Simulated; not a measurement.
**CdAg3: one candidate of a structure search**

The task: take a trial cell of CdAg3 to zero force and stress.

Method: DFT PBE, scalar-relativistic, plane waves, PAW.

### 1 Starting point

It takes space group P-62m (No. 189, hexagonal). The conventional cell has a = 6.967 Å, b = 6.967 Å, c = 14.000 Å, α = 90.00°, β = 90.00°, γ = 120.00°. Cd (site symmetry -62m) is surrounded by 6 Ag at 3.34 to 3.63 Å. Around Ag (site symmetry m2m) lie 2 Cd at 3.34 to 3.63 Å and 4 Ag at 3.49 Å.

Structure file:

```cif
data_structure
_symmetry_space_group_name_H-M 'P 1'
_symmetry_Int_Tables_number 1
_cell_length_a 6.9672
_cell_length_b 6.9672
_cell_length_c 14.0000
_cell_angle_alpha 90.000
_cell_angle_beta 90.000
_cell_angle_gamma 120.000
_cell_volume 588.54
loop_
_atom_site_label
_atom_site_type_symbol
_atom_site_fract_x
_atom_site_fract_y
_atom_site_fract_z
_atom_site_occupancy
Cd1 Cd 0.00000 0.00000 0.50000 1
Ag1 Ag 0.47958 0.00000 0.50000 1
Ag2 Ag 0.00000 0.47958 0.50000 1
Ag3 Ag 0.52042 0.52042 0.50000 1
```

The cell is invented: random sheet by layer group and Wyckoff sites. The dimensions are guesses.

It is a sheet, periodic along a and b, with vacuum along c; volumes and pressures of the box carry no meaning, and space groups named for it are those of the box.

### 2 Probe: one point on a coarse mesh

input.yaml

```yaml
crystal:
  lattice:
    - [6.967233, 0.0, 0.0]
    - [-3.483616, 6.033801, 0.0]
    - [0.0, 0.0, 14.0]
  atoms:
    - { symbol: Cd, position: [0.0, 0.0, 0.5] }
    - { symbol: Ag, position: [0.47957634, 0.0, 0.5] }
    - { symbol: Ag, position: [0.0, 0.47957634, 0.5] }
    - { symbol: Ag, position: [0.52042366, 0.52042366, 0.5] }
  periodic: [true, true, false]
basis:
  ecutwfc: 420
kpoints:
  mp_grid: { grid: [3, 3, 1] }
hamiltonian:
  xc: pbe
scf:
  occupations: { method: gaussian, width: 0.1 }
  lower_state_search: "off"
output:
  forces: true
  stress: true
  eigenvalues: true
```

The run is started by

```console
$ dft run input.yaml --threads 1 --pin off --max-ram 2560MiB --backend cpu --events-out ev --progress --plain --runs-dir out
```

The program printed, shortened:

```text
Warning: crystal.periodic: the lattice vector that does not repeat stood 0.000° off the slab's normal, 14.000 Å along it as the deck builds it. The run solves the slab on a vector along the normal, 23.800 Å long, with every atom where it was (on the deck's vector they left 14.00 Å outside [...]
Warning: RAYON_NUM_THREADS=1 ignored (pool sized by the plan → 1); use --threads N
[...]
Pseudopotentials: kind: paw
Pseudopotential: Cd, paw, valence charge 20, recommended cutoff 420 eV (normal), Cd.paw
Pseudopotential: Ag, paw, valence charge 19, recommended cutoff 420 eV (normal), Ag.paw
Functional definition: PBE
[...]
Crystal: 4 atoms, lattice volume = 1000.526 Å³
Basis set: ecut = 420 eV, 19561 PW (Γ), exchange–correlation on 96×96×320 points (8 copies of the dense FFT grid, shifted against one another)
[...]
SCF iter  10: F=-31021.840034 eV  HF=-31021.840034 eV  |F-HF|=2.84e-8  |Δ(HF+E_count)|=   5.37e-8  Δρ=9.13e-7  dr2=8.84e-9  ethr=1.30e-10  ⟨swp⟩=42.3  Hψ=881  notcnv=0
[...]
SCF converged after 10 iterations
Free energy (F): -31021.840034 eV
[...]
E sigma→0 (E₀):  -31021.821583 eV
Entropy (-TS):   -0.036903 eV (-9.226 meV/atom)
Fermi energy:    -3.953240 eV
[...]
--- Forces (eV/Å), atoms counted from 1 ---
  atom   1  Cd     0.00000000     0.00000000     0.00000000
  atom   2  Ag    -0.04065948     0.00000000     0.00000000
  atom   3  Ag     0.02032974    -0.03521215    -0.00000000
  atom   4  Ag     0.02032974     0.03521215    -0.00000000
[...]
--- 2D stress c σ (N/m, compression-positive) ---
       -2.923546       0.000000       0.000000
       -0.000000      -2.923546       0.000000
        0.000000       0.000000       0.000000
  P = ½ c Tr σ = -2.9235 N/m
--- Band table (eV) ---
[...]
  ° read free of the cell's end (the report's vacuum.weakly_bound_levels)
```

Run time: 30 s. Hardware: 1 thread of Arm Neoverse N1, shared host; peak memory 0.8 GiB.

Read-out: largest force 0.04 eV/Å, gap on this mesh none (metal). A guess like this is first relaxed loosely on the coarse mesh.

(Part 1 of 4 ends here.)
